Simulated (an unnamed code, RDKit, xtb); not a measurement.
# C2H10FNSi2: which of the isomers drawn lies lowest?, part 2 of 2

A sample of isomers of C2H10FNSi2 is drawn. Aim: find which of them has the lowest free energy at 298.15 K, then its properties. The sample is small against all isomers, and the most stable one of this formula need not be in it.

xtb, the unnamed code and PySCF; isolated molecules.

**7. Are they minima? Harmonic frequencies**

The lowest few in one piece go on as finalists. In this search the thermal terms come from GFN2-xTB at its own nearest minimum. The first, c396c:

Contents of start.xyz:

```xyz
16
c396c
C      1.891516     1.108386    -1.978196
C     -1.118025     0.123787     1.005530
F     -1.471796     0.140669    -1.805831
N      1.178403     0.354948    -0.935090
Si     2.038308    -1.044802    -0.297982
Si    -0.490162     0.762978    -0.634278
H      1.924091     0.569198    -2.951938
H      2.940714     1.319718    -1.674316
H      1.400999     2.088255    -2.157002
H      3.364752    -0.603755     0.266932
H      1.208539    -1.679114     0.778613
H      2.325704    -2.065516    -1.371033
H     -0.605030     2.252974    -0.773809
H     -0.483634     0.469166     1.846066
H     -1.157668    -0.983040     1.028615
H     -2.147566     0.501664     1.170231
```

The run is started by

```sh
xtb start.xyz --gfn 2 --ohess tight
```

The program printed (excerpt; [...] marks lines left out):

```text
* xtb version 6.7.1
[...]
          :  # basis functions                  46          :
[...]
          :  # electrons                        38          :
[...]
          :  Hamiltonian                  GFN2-xTB          :
[...]
          :  net charge                          0          :
          :  unpaired electrons                  0          :
[...]
   *** convergence criteria satisfied after 13 iterations ***
[...]
   *** GEOMETRY OPTIMIZATION CONVERGED AFTER 30 ITERATIONS ***
[...]
   *** convergence criteria satisfied after 3 iterations ***
[...]
         ::                     SUMMARY                     ::
         :::::::::::::::::::::::::::::::::::::::::::::::::::::
         :: total energy             -20.601737442694 Eh    ::
         :: gradient norm              0.000171007675 Eh/a0 ::
         :: HOMO-LUMO gap              4.972608353093 eV    ::
         ::.................................................::
         :: SCC energy               -20.806515989053 Eh    ::
         :: -> isotropic ES            0.052664568311 Eh    ::
         :: -> anisotropic ES          0.005538757691 Eh    ::
         :: -> anisotropic XC          0.004456573563 Eh    ::
         :: -> dispersion             -0.011606080838 Eh    ::
         :: repulsion energy           0.204778546358 Eh    ::
         :: add. restraining           0.000000000000 Eh    ::
         :: total charge               0.000000000000 e     ::
         :::::::::::::::::::::::::::::::::::::::::::::::::::::
[...]
        19        2.0000           -0.3701609             -10.0726 (HOMO)
        20                         -0.1874208              -5.1000 (LUMO)
[...]
molecular dipole:
                 x           y           z       tot (Debye)
 q only:        0.448      -0.022       0.507
   full:        0.363      -0.036       0.445       1.462
molecular quadrupole (traceless):
[...]
          | TOTAL ENERGY              -20.601737442697 Eh   |
          | TOTAL ENTHALPY            -20.474938369545 Eh   |
          | TOTAL FREE ENERGY         -20.522146564059 Eh   |
          | GRADIENT NORM               0.000171061585 Eh/α |
[...]
```

**8. Zero-point energy and free-energy terms**

As xtb prints them, at 298.15 K, with its own treatment of low modes:

```csv
label,SMILES,spin,lowest mode (cm⁻¹),zero-point (kcal/mol),G − E (kcal/mol)
c396c,CN([SiH3])[Si@H](C)F,singlet,29,72.3,49.9
c281c,CCN([SiH3])[SiH2]F,singlet,38,72.1,50.3
c436b,C[C@@H]([SiH3])N[SiH2]F,singlet,37,71.6,49.7
```

**9. Energies at the top level**

Each finalist gets a single point at CCSD(T)/def2-SVP + MP2/def2-TZVPP - MP2/def2-SVP.

c396c, CCSD(T)/def2-SVP:

Contents of input.yaml:

```yaml
crystal:
  periodic: [false, false, false]
  atoms:
    - {symbol: C, position_ang: [1.891516, 1.108386, -1.978196]}
    - {symbol: C, position_ang: [-1.118025, 0.123787, 1.005530]}
    - {symbol: F, position_ang: [-1.471796, 0.140669, -1.805831]}
    - {symbol: "N", position_ang: [1.178403, 0.354948, -0.935090]}
    - {symbol: Si, position_ang: [2.038308, -1.044802, -0.297982]}
    - {symbol: Si, position_ang: [-0.490162, 0.762978, -0.634278]}
    - {symbol: H, position_ang: [1.924091, 0.569198, -2.951938]}
    - {symbol: H, position_ang: [2.940714, 1.319718, -1.674316]}
    - {symbol: H, position_ang: [1.400999, 2.088255, -2.157002]}
    - {symbol: H, position_ang: [3.364752, -0.603755, 0.266932]}
    - {symbol: H, position_ang: [1.208539, -1.679114, 0.778613]}
    - {symbol: H, position_ang: [2.325704, -2.065516, -1.371033]}
    - {symbol: H, position_ang: [-0.605030, 2.252974, -0.773809]}
    - {symbol: H, position_ang: [-0.483634, 0.469166, 1.846066]}
    - {symbol: H, position_ang: [-1.157668, -0.983040, 1.028615]}
    - {symbol: H, position_ang: [-2.147566, 0.501664, 1.170231]}
basis:
  gaussian:
    orbitals: def2-SVP
correlation:
  method: ccsd_t
  frozen_orbitals: {"N": 1, F: 1, H: 0, Si: 5, C: 1}
```

The run is started by

```sh
dft run input.yaml --threads 4 --pin off --max-ram 7830MiB --events-out events.jsonl --progress --plain --runs-dir runs
```

The program printed (excerpt; [...] marks lines left out):

```text
Warning: RAYON_NUM_THREADS=4 ignored (pool sized by the plan → 4); use --threads N
Functional definition: HF
  name "HF"
[...]
1412 factors; integrals over basis functions are off by at most 1.2e-3 eV
[...]
mean field -22124.57326956 eV, -813.0630710819 hartree, gradient 1.3e-6 eV, S^2 0.000000; 0 other end points of the search recorded, 0 dependent functions left out
14 core orbitals not correlated: weight in the atoms' cores, before any rotation towards them, 1.000 or more for the frozen orbitals, at most 0.000 for the correlated occupied ones
reference -22124.57326956 eV, -813.0630710819 hartree; 19, 19 occupied and 109, 109 virtual orbitals, 1412 factors
second order -22.93611754 eV of doubles, -0.00000000 eV of singles
cycle   1  -24.09389534 eV  change    -1.2e0 eV  update   1.1e-1
[...]
cycle   8  -24.88753352 eV  change    3.7e-5 eV  update   4.6e-5
perturbative correction -0.62917827 eV, -0.0231218750 hartree
Total energy: -22150.08998136 eV, -814.0007929446 hartree
```

Run time: 16 s. Hardware: 4 threads of Arm Neoverse V2, shared host; peak memory 1.1 GiB.

**10. c396c at MP2/def2-TZVPP**

Changes to input.yaml since step 9:

```diff
@@ -1 +1,3 @@
+basis:
+  gaussian: {orbitals: def2-TZVPP}
 crystal:
@@ -6,3 +8,3 @@
     - {symbol: F, position_ang: [-1.471796, 0.140669, -1.805831]}
-    - {symbol: "N", position_ang: [1.178403, 0.354948, -0.935090]}
+    - {symbol: N, position_ang: [1.178403, 0.354948, -0.935090]}
     - {symbol: Si, position_ang: [2.038308, -1.044802, -0.297982]}
@@ -19,7 +21,3 @@
     - {symbol: H, position_ang: [-2.147566, 0.501664, 1.170231]}
-basis:
-  gaussian:
-    orbitals: def2-SVP
-correlation:
-  method: ccsd_t
-  frozen_orbitals: {"N": 1, F: 1, H: 0, Si: 5, C: 1}
+total_charge: 0
+correlation: {method: mp2, frozen_orbitals: {"N": 1, F: 1, H: 0, Si: 5, C: 1}}
```

The run is started by

```sh
dft run input.yaml --threads 4 --pin off --max-ram 7830MiB --events-out events.jsonl --progress --plain --runs-dir runs
```

The program printed:

```text
Warning: RAYON_NUM_THREADS=4 ignored (pool sized by the plan → 4); use --threads N
Functional definition: HF
  name "HF"
  exchange = exact_x
  correlation = 0
2016 factors; integrals over basis functions are off by at most 1.3e-3 eV
mean field evaluation 1: about -22132.5446 eV, gradient 4.6e1 eV
mean field evaluation 2: about -22132.8532 eV, gradient 4.6e1 eV
mean field evaluation 4: about -22137.8924 eV, gradient 5.0e0 eV
mean field evaluation 8: about -22137.9836 eV, gradient 3.0e-1 eV
mean field -22137.98388258 eV, -813.5559020203 hartree, gradient 5.1e-6 eV, S^2 0.000000; 0 other end points of the search recorded, 0 dependent functions left out
14 core orbitals not correlated: weight in the atoms' cores, before any rotation towards them, 1.000 or more for the frozen orbitals, at most 0.000 for the correlated occupied ones
reference -22137.98388258 eV, -813.5559020203 hartree; 19, 19 occupied and 315, 315 virtual orbitals, 2016 factors
second order -29.03275740 eV of doubles, -0.00000000 eV of singles
Total energy: -22167.01663998 eV, -814.6228361757 hartree
```

Run time: 6.3 s. Hardware: 4 threads of Arm Neoverse V2, shared host; peak memory 1.2 GiB.

**11. c281c at CCSD(T)/def2-SVP**

Contents of input.yaml:

```yaml
crystal:
  periodic: [false, false, false]
  atoms:
    - {symbol: C, position_ang: [0.203953, -1.834910, -0.118761]}
    - {symbol: C, position_ang: [-0.479274, -1.151901, 1.065608]}
    - {symbol: F, position_ang: [-2.956147, 1.375879, 1.583577]}
    - {symbol: "N", position_ang: [-0.419859, 0.326354, 1.001045]}
    - {symbol: Si, position_ang: [1.024489, 1.122572, 1.630268]}
    - {symbol: Si, position_ang: [-1.814143, 1.180710, 0.416430]}
    - {symbol: H, position_ang: [0.145832, -2.938708, -0.026378]}
    - {symbol: H, position_ang: [-0.280033, -1.540848, -1.072105]}
    - {symbol: H, position_ang: [1.274640, -1.553296, -0.182558]}
    - {symbol: H, position_ang: [-1.542277, -1.473615, 1.121834]}
    - {symbol: H, position_ang: [-0.022043, -1.497203, 2.020788]}
    - {symbol: H, position_ang: [2.261395, 0.730766, 0.863096]}
    - {symbol: H, position_ang: [0.814444, 2.603608, 1.513824]}
    - {symbol: H, position_ang: [1.251836, 0.736973, 3.069569]}
    - {symbol: H, position_ang: [-1.400958, 2.546278, -0.031690]}
    - {symbol: H, position_ang: [-2.468508, 0.362122, -0.656120]}
basis:
  gaussian: {orbitals: def2-SVP}
correlation: {method: ccsd_t, frozen_orbitals: {"N": 1, F: 1, H: 0, Si: 5, C: 1}}
```

The run is started by

```sh
dft run input.yaml --threads 4 --pin off --max-ram 7830MiB --events-out events.jsonl --progress --plain --runs-dir runs
```

The program printed (excerpt; [...] marks lines left out):

```text
Warning: RAYON_NUM_THREADS=4 ignored (pool sized by the plan → 4); use --threads N
Functional definition: HF
  name "HF"
[...]
1411 factors; integrals over basis functions are off by at most 1.2e-3 eV
[...]
mean field -22124.21692122 eV, -813.0499755220 hartree, gradient 1.2e-6 eV, S^2 0.000000; 0 other end points of the search recorded, 0 dependent functions left out
14 core orbitals not correlated: weight in the atoms' cores, before any rotation towards them, 1.000 or more for the frozen orbitals, at most 0.000 for the correlated occupied ones
reference -22124.21692122 eV, -813.0499755220 hartree; 19, 19 occupied and 109, 109 virtual orbitals, 1411 factors
second order -22.96438876 eV of doubles, -0.00000000 eV of singles
cycle   1  -24.11350868 eV  change    -1.1e0 eV  update   1.1e-1
[...]
cycle   9  -24.93076628 eV  change   -1.4e-5 eV  update   2.0e-5
perturbative correction -0.63797517 eV, -0.0234451551 hartree
Total energy: -22149.78566267 eV, -813.9896094393 hartree
```

It took 17 s on 4 threads of Arm Neoverse V2, shared host; peak memory 1.1 GiB.

**12. Putting it together**

Energies in kcal/mol from c396c; G adds the thermal terms to the CCSD(T)/def2-SVP + MP2/def2-TZVPP - MP2/def2-SVP energy. The columns left of the relaxed level are at the tight-binding geometries.

```csv
label,SMILES,spin,GFN2-xTB,HF/STO-3G,r2SCAN-D4/def2-SVP,PBE-D3(BJ)/def2-SVP,HF/def2-SVP,MP2/def2-SVP,CCSD(T)/def2-SVP + MP2/def2-TZVPP - MP2/def2-SVP,G,share at equilibrium,T1
c396c,CN([SiH3])[Si@H](C)F,singlet,0.0,0.0,0.0,0.0,0.0,0.0,0.0,0.0,100.0 %,0.011
c281c,CCN([SiH3])[SiH2]F,singlet,-9.9,12.1,12.8,9.2,8.2,7.6,9.6,9.9,< 0.1 %,0.011
c436b,C[C@@H]([SiH3])N[SiH2]F,singlet,11.0,25.9,28.5,21.6,25.4,23.6,26.1,25.8,< 0.1 %,0.011
```

Lowest found: c396c, `CN([SiH3])[Si@H](C)F`, a singlet. Bond lengths: C1–N4 1.471 Å, N4–Si5 1.762 Å, C2–Si6 1.869 Å, F3–Si6 1.650 Å, N4–Si6 1.744 Å, C1–H7 1.114 Å, C1–H8 1.113 Å, C1–H9 1.110 Å, Si5–H10 1.508 Å, Si5–H11 1.500 Å, Si5–H12 1.509 Å, Si6–H13 1.501 Å, C2–H14 1.108 Å, C2–H15 1.108 Å, C2–H16 1.109 Å. Some angles: C1–N4–Si5 115.3°, C1–N4–Si6 117.8°, Si5–N4–Si6 126.2°, C2–Si6–F3 107.1°, C2–Si6–N4 113.1°, F3–Si6–N4 111.0°, N4–C1–H7 112.7°, N4–C1–H8 111.1°, N4–C1–H9 110.6°, N4–Si5–H10 109.4°.

```xyz
16

C     1.8915    1.1084   -1.9782
C    -1.1180    0.1238    1.0055
F    -1.4718    0.1407   -1.8058
N     1.1784    0.3549   -0.9351
Si    2.0383   -1.0448   -0.2980
Si   -0.4902    0.7630   -0.6343
H     1.9241    0.5692   -2.9519
H     2.9407    1.3197   -1.6743
H     1.4010    2.0883   -2.1570
H     3.3648   -0.6038    0.2669
H     1.2085   -1.6791    0.7786
H     2.3257   -2.0655   -1.3710
H    -0.6050    2.2530   -0.7738
H    -0.4836    0.4692    1.8461
H    -1.1577   -0.9830    1.0286
H    -2.1476    0.5017    1.1702
```

**13. Outcome**

What follows sums up all 2 parts.

```
                                 quantity                                                                     value
                   lowest structure found                                             CN([SiH3])[Si@H](C)F, singlet
                            next finalist                     CCN([SiH3])[SiH2]F, singlet, 9.9 kcal/mol higher in G
share at equilibrium, among the finalists                                                                   100.0 %
                                   funnel  55 starts, 53 minima at GFN2-xTB, 11 screening runs, 3 relaxed, 3 ranked
```

In words: The lowest structure found is `CN([SiH3])[Si@H](C)F`. The margin of 9.9 kcal/mol over the next finalist is beyond the usual error of the last level; it says nothing of structures that weren't ranked. HF/STO-3G, r2SCAN-D4/def2-SVP, PBE-D3(BJ)/def2-SVP, HF/def2-SVP and MP2/def2-SVP already put its bonding pattern lowest among the structures in one piece; GFN2-xTB favours the singlet CCN([SiH3])[SiH2]F (c281d, not a finalist). 7 minima inside the window were never screened. The search is not exhaustive (a finite list of starts, one conformer a finalist), so a lower isomer can't be ruled out. Only 14 drawn patterns were tried, so whole families of isomers are missing, and the result ranks this sample alone.
